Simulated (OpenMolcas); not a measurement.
**C2H6FIn (SMILES C[CH](F)[InH2]): a chain of runs**

Wanted: the energy (HF/ANO-RCC-MB), then the energy (CASSCF(2,2)/ANO-RCC-VDZP), then the energy along one coordinate (CASPT2(2,2)/ANO-RCC-VDZP), then an energy scan (SC-NEVPT2(2,2)/ANO-RCC-VDZP), then the energy along one coordinate (MC-PDFT[tPBE](2,2)/ANO-RCC-VDZP) of C2H6FIn. 

The calculation is run with OpenMolcas 26.06.

### Step 1. Starting point

C2H6FIn: 10 atoms, total charge 0, spin state singlet. SMILES: `C[CH](F)[InH2]`. Geometry: relaxed at PBE0-D4/def2-TZVP.

Bond lengths: C1–C2 1.503 Å, C2–F3 1.414 Å, C2–In4 2.197 Å, C1–H5 1.095 Å, C1–H6 1.092 Å, C1–H7 1.094 Å, C2–H8 1.094 Å, In4–H9 1.729 Å, In4–H10 1.726 Å. Some angles: C1–C2–F3 108.7°, C1–C2–In4 116.7°, F3–C2–In4 102.3°, C1–C2–H8 110.5°, F3–C2–H8 105.8°, In4–C2–H8 111.9°, C2–C1–H5 111.0°, C2–C1–H6 111.9°, C2–C1–H7 109.8°, C2–In4–H9 117.1°.

### Step 2. The energy at HF/ANO-RCC-MB (DKH2) (run 1)

mol.xyz reads:

```xyz
10

C     -0.140800     1.253600    -0.575200
C      0.633800     0.180000     0.137200
F      0.870200     0.597100     1.467800
In    -0.385200    -1.745500     0.423800
H      0.391300     2.210500    -0.541500
H     -1.131900     1.397600    -0.139100
H     -0.271900     0.979300    -1.626600
H      1.621200     0.055100    -0.315800
H     -2.079900    -1.696200     0.762700
H      0.493100    -3.231500     0.406600
```

step1.inp reads:

```
* C2H6FIn Hartree-Fock
>>> EXPORT MOLCAS_PRINT=2

&GATEWAY
  Coord
  mol.xyz
  Basis
  ANO-RCC-MB
  Group
  NoSym

&SEWARD

&SCF
  PrOrbitals
  0

&LOCALISATION
  Occupied
  Freeze
  Pipek-Mezey

&LOCALISATION
  FileOrb
  $Project.LocOrb
  Virtual
  Pipek-Mezey
```

Launch:

```bash
export MOLCAS_MEM=1860
pymolcas step1.inp > step1.log
```

The log of the run:

```text
--- Start Module: gateway ---
[...]
--- Stop Module: gateway /rc=_RC_ALL_IS_WELL_ ---
[...]
      Basis functions           48
[...]
       Convergence after  10 Iterations
[...]
::    Total SCF energy                              -6055.6713478765
[...]
      Total spin, S                                     0.0000000000
[...]
      Total electronic charge=   76.000000
      Total            charge=   -0.000000
[...]
      Dipole Moment (debye):
      Origin of the operator (angstrom)=   -0.1391   -1.0510    0.4261
                   X= -3.8840E-01               Y= -8.1506E-01               Z= -1.9029E+00           Total=  2.1062E+00
      Quadrupole Moment (debye*angstrom):
[...]
--- Start Module: localisation ---
[...]
--- Stop Module: localisation /rc=_RC_ALL_IS_WELL_ ---
--- Start Module: localisation ---
[...]
--- Stop Module: localisation /rc=_RC_ALL_IS_WELL_ ---
[...]
```

It took 10 s on 1 thread of AMD EPYC 7R43 (Zen 3), shared host; peak memory 0.41 GiB.

### Step 3. A single-point energy at CASSCF(2,2)/ANO-RCC-VDZP (DKH2, RICD fitting) (run 2)

mol.xyz is that of step 2.

step2.inp reads:

```
* C2H6FIn CASSCF
&GATEWAY
Coord
mol.xyz
Basis
ANO-RCC-MB
Group
NoSym
&SEWARD
&RASSCF
FileOrb
$CurrDir/step1.LocOrb
Alter
2
1 28 38
1 39 47
Spin
1
Nactel
2 0 0
Inactive
37
Ras2
2
OrbListing
Nothing
>>> COPY $Project.RunFile RUNFIL1
>>> COPY $Project.RasOrb INPORB
&GATEWAY
Coord
mol.xyz
Basis
ANO-RCC-VDZP
Group
NoSym
RICD
&SEWARD
>>> COPY $Project.RunFile RUNFIL2
&EXPBAS
&RASSCF
FileOrb
$Project.ExpOrb
Spin
1
Nactel
2 0 0
Inactive
37
Ras2
2
OrbListing
Nothing
```

Launch:

```bash
export MOLCAS_MEM=1860
pymolcas step2.inp > step2.log
```

The log of the run:

```text
--- Start Module: gateway ---
[...]
      Basis functions           48
[...]
      Number of active orbitals                  2
[...]
      Spin quantum number                      0.0
[...]
      Active orbitals                            2
[...]
      Number of CSFs                             3
[...]
      Number of root(s) required                 1
[...]
      Convergence after  8 iterations
[...]
      printout of CI-coefficients larger than  0.05 for root  1
      energy=   -6055.685735
      conf/sym  11     Coeff  Weight
             1  20   0.99546 0.99094
             3  02  -0.09519 0.00906
      Natural orbitals and occupation numbers for root  1
      sym 1:   1.981878   0.018122
      ************************************************************************************************************************
      *                                                    Final results                                                     *
[...]
::    RASSCF root number  1 Total energy:  -6055.68573514
[...]
      Basis functions          115
[...]
      Convergence after 13 iterations
[...]
      Natural orbitals and occupation numbers for root  1
      sym 1:   1.982487   0.017513
      ************************************************************************************************************************
      *                                                    Final results                                                     *
[...]
::    RASSCF root number  1 Total energy:  -6055.88515435
[...]
      Total electronic charge=   76.000000
      Total            charge=   -0.000000
[...]
      Dipole Moment (debye):
      Origin of the operator (angstrom)=   -0.1391   -1.0510    0.4261
                   X= -2.9806E-01               Y= -4.3497E-01               Z= -2.2563E+00           Total=  2.3170E+00
      Quadrupole Moment (debye*angstrom):
[...]
```

Wall time 35 s (1 thread of AMD EPYC 7R43 (Zen 3), shared host); peak memory 0.41 GiB.

### Step 4. An energy scan at CASPT2(2,2)/ANO-RCC-VDZP (DKH2, RICD fitting, ipea shift 0.25 Eh, pt2 variant SS) (run 3)

step3.inp reads:

```
>>> COPY $CurrDir/step2.RasOrb $Project.RasOrb
>>> ForEach K in (1, 2, 3, 4, 5, 6, 7, 8, 9)

&GATEWAY
 Coord=$CurrDir/point$K.xyz
 Basis=ANO-RCC-VDZP
 Group=NoSym
 RICD

&SEWARD

&RASSCF
 FileOrb=$Project.RasOrb
 Spin=1
 Nactel=2 0 0
 Inactive=37
 Ras2=2
 OrbListing=Nothing

&CASPT2
 Imaginary=0.2
 Frozen=21
>>> EndDo
```

Launch:

```bash
export MOLCAS_MEM=1860
pymolcas step3.inp > step3.log
```

The log of the run:

```text
[...]
      Basis functions          115
[...]
      Number of active orbitals                  2
[...]
      Spin quantum number                      0.0
[...]
      Active orbitals                            2
[...]
      Number of CSFs                             3
[...]
      Number of root(s) required                 1
[...]
      Convergence after 10 iterations
[...]
      printout of CI-coefficients larger than  0.05 for root  1
      energy=   -6055.874380
      conf/sym  11     Coeff  Weight
             1  20   0.99694 0.99390
             3  02  -0.07813 0.00610
      Natural orbitals and occupation numbers for root  1
      sym 1:   1.987792   0.012208
      ************************************************************************************************************************
      *                                                    Final results                                                     *
[...]
::    RASSCF root number  1 Total energy:  -6055.87437989
[...]
::    CASPT2 Root  1     Total energy:  -6056.75966783
[...]
      Convergence after 10 iterations
[...]
      Natural orbitals and occupation numbers for root  1
      sym 1:   1.982510   0.017490
      ************************************************************************************************************************
      *                                                    Final results                                                     *
[...]
      Convergence after 11 iterations
[...]
      Convergence after 10 iterations
[...]
      Convergence after 10 iterations
[...]
::    RASSCF root number  1 Total energy:  -6055.73739940
[...]
::    CASPT2 Root  1     Total energy:  -6056.61225822
[...]
      Convergence after  9 iterations
[...]
::    RASSCF root number  1 Total energy:  -6055.72732274
[...]
      Reference weight:           0.80922
[...]
::    CASPT2 Root  1     Total energy:  -6056.60012027
[...]
```

Wall time 4.4 min (1 thread of AMD EPYC 7R43 (Zen 3), shared host); peak memory 0.38 GiB.

The scan, from its lowest point:

```tsv
H5–C1 (Å)	energy (kJ/mol)
0.986	26.2
1.095	0.0
1.205	13.4
1.369	67.8
1.588	158.3
1.862	260.8
2.191	349.1
2.629	413.2
3.286	445.1
```

### Step 5. The energy along one coordinate at SC-NEVPT2(2,2)/ANO-RCC-VDZP (DKH2, RICD fitting, pt2 variant SC-NEVPT2) (run 4)

step4.inp reads:

```
>>> COPY $CurrDir/step2.RasOrb $Project.RasOrb
>>> ForEach K in (1, 2, 3, 4, 5, 6, 7, 8, 9)

&gateway
 coord=$CurrDir/point$K.xyz
 basis=ANO-RCC-VDZP
 group=NoSym
 ricd

&seward

&rasscf
 fileorb=$Project.RasOrb
 spin=1
 nactel=2 0 0
 inactive=37
 ras2=2
 orblisting=Nothing

&caspt2
 sc-nevpt2
 frozen=21
>>> EndDo
```

Launch:

```bash
export MOLCAS_MEM=1860
pymolcas step4.inp > step4.log
```

The log of the run:

```text
--- Start Module: gateway ---
[...]
      Basis functions          115
[...]
      Number of active orbitals                  2
[...]
      Spin quantum number                      0.0
[...]
      Active orbitals                            2
[...]
      Number of CSFs                             3
[...]
      Number of root(s) required                 1
[...]
      Convergence after 10 iterations
[...]
      printout of CI-coefficients larger than  0.05 for root  1
      energy=   -6055.874380
      conf/sym  11     Coeff  Weight
             1  20   0.99694 0.99390
             3  02  -0.07813 0.00610
      Natural orbitals and occupation numbers for root  1
      sym 1:   1.987792   0.012208
      ************************************************************************************************************************
      *                                                    Final results                                                     *
[...]
::    RASSCF root number  1 Total energy:  -6055.87437989
[...]
::    SC-NEVPT2 Root  1     Total energy:  -6056.75620093
[...]
      Convergence after 10 iterations
[...]
      Natural orbitals and occupation numbers for root  1
      sym 1:   1.982510   0.017490
      ************************************************************************************************************************
      *                                                    Final results                                                     *
[...]
      Convergence after 11 iterations
[...]
      Convergence after 10 iterations
[...]
      Convergence after 10 iterations
[...]
::    RASSCF root number  1 Total energy:  -6055.73739940
[...]
::    SC-NEVPT2 Root  1     Total energy:  -6056.60919848
[...]
      Convergence after  9 iterations
[...]
::    RASSCF root number  1 Total energy:  -6055.72732274
[...]
::    SC-NEVPT2 Root  1     Total energy:  -6056.59731175
[...]
```

Run time: 6.5 min. Hardware: 1 thread of AMD EPYC 7R43 (Zen 3), shared host; peak memory 0.38 GiB.

The scan, from its lowest point:

```tsv
H5–C1 (Å)	energy (kJ/mol)
0.986	27.2
1.095	0.0
1.205	12.5
1.369	65.9
1.588	156.0
1.862	259.0
2.191	348.5
2.629	413.1
3.286	444.3
```

### Step 6. An energy scan at MC-PDFT[tPBE](2,2)/ANO-RCC-VDZP (DKH2, RICD fitting) (run 5)

step5.inp reads:

```
>>> EXPORT MOLCAS_PRINT=2
>>> COPY $CurrDir/step2.RasOrb $Project.RasOrb
>>> ForEach K in (1, 2, 3, 4, 5, 6, 7, 8, 9)

&gateway
  coord=$CurrDir/point$K.xyz
  basis=ANO-RCC-VDZP
  group=NoSym
  ricd

&seward

&rasscf
  fileorb=$Project.RasOrb
  spin=1
  nactel=2 0 0
  inactive=37
  ras2=2
  orblisting=Nothing

&mcpdft
  ksdft=T:PBE
>>> EndDo
```

Launch:

```bash
export MOLCAS_MEM=1860
pymolcas step5.inp > step5.log
```

The log of the run:

```text
--- Start Module: gateway ---
[...]
      Basis functions          115
[...]
      Number of active orbitals                  2
[...]
      Spin quantum number                      0.0
[...]
      Active orbitals                            2
[...]
      Number of CSFs                             3
[...]
      Number of root(s) required                 1
[...]
      Convergence after 10 iterations
[...]
      printout of CI-coefficients larger than  0.05 for root  1
      energy=   -6055.874380
      conf/sym  11     Coeff  Weight
             1  20   0.99694 0.99390
             3  02  -0.07813 0.00610
      Natural orbitals and occupation numbers for root  1
      sym 1:   1.987792   0.012208
      ************************************************************************************************************************
      *                                                    Final results                                                     *
[...]
::    RASSCF root number  1 Total energy:  -6055.87437989
[...]
::    MCPDFT root number  1 Total energy:  -6058.92563547
[...]
      Convergence after 10 iterations
[...]
      Natural orbitals and occupation numbers for root  1
      sym 1:   1.982510   0.017490
      ************************************************************************************************************************
      *                                                    Final results                                                     *
[...]
      Convergence after 11 iterations
[...]
      Convergence after 10 iterations
[...]
      Convergence after 10 iterations
[...]
::    RASSCF root number  1 Total energy:  -6055.73739940
[...]
::    MCPDFT root number  1 Total energy:  -6058.77024787
[...]
      Convergence after  9 iterations
[...]
::    RASSCF root number  1 Total energy:  -6055.72732274
[...]
::    MCPDFT root number  1 Total energy:  -6058.75706971
[...]
```

It took 6.3 min on 1 thread of AMD EPYC 7R43 (Zen 3), shared host; peak memory 0.38 GiB.

The scan, from its lowest point:

```tsv
H5–C1 (Å)	energy (kJ/mol)
0.986	26.3
1.095	0.0
1.205	12.9
1.369	66.7
1.588	157.8
1.862	264.3
2.191	360.7
2.629	434.2
3.286	468.8
```

### Step 7. Results

| quantity | value |
| --- | --- |
| run 1, HF/ANO-RCC-MB: total energy | -6055.67135 Eh |
| run 1, HF/ANO-RCC-MB: dipole moment | 2.11 D |
| run 1, HF/ANO-RCC-MB: HOMO energy | -10.65 eV |
| run 1, HF/ANO-RCC-MB: LUMO energy | 0.33 eV |
| run 1, HF/ANO-RCC-MB: HOMO–LUMO gap | 10.98 eV |
| run 2, CASSCF(2,2)/ANO-RCC-VDZP: total energy | -6055.88515 Eh |
| run 2, CASSCF(2,2)/ANO-RCC-VDZP: dipole moment (CASSCF density) | 2.32 D |
| run 3, CASPT2(2,2)/ANO-RCC-VDZP: lowest energy of the scan | -6056.76964 Eh |
| run 4, SC-NEVPT2(2,2)/ANO-RCC-VDZP: lowest energy of the scan | -6056.76655 Eh |
| run 5, MC-PDFT[tPBE](2,2)/ANO-RCC-VDZP: lowest energy of the scan | -6058.93564 Eh |
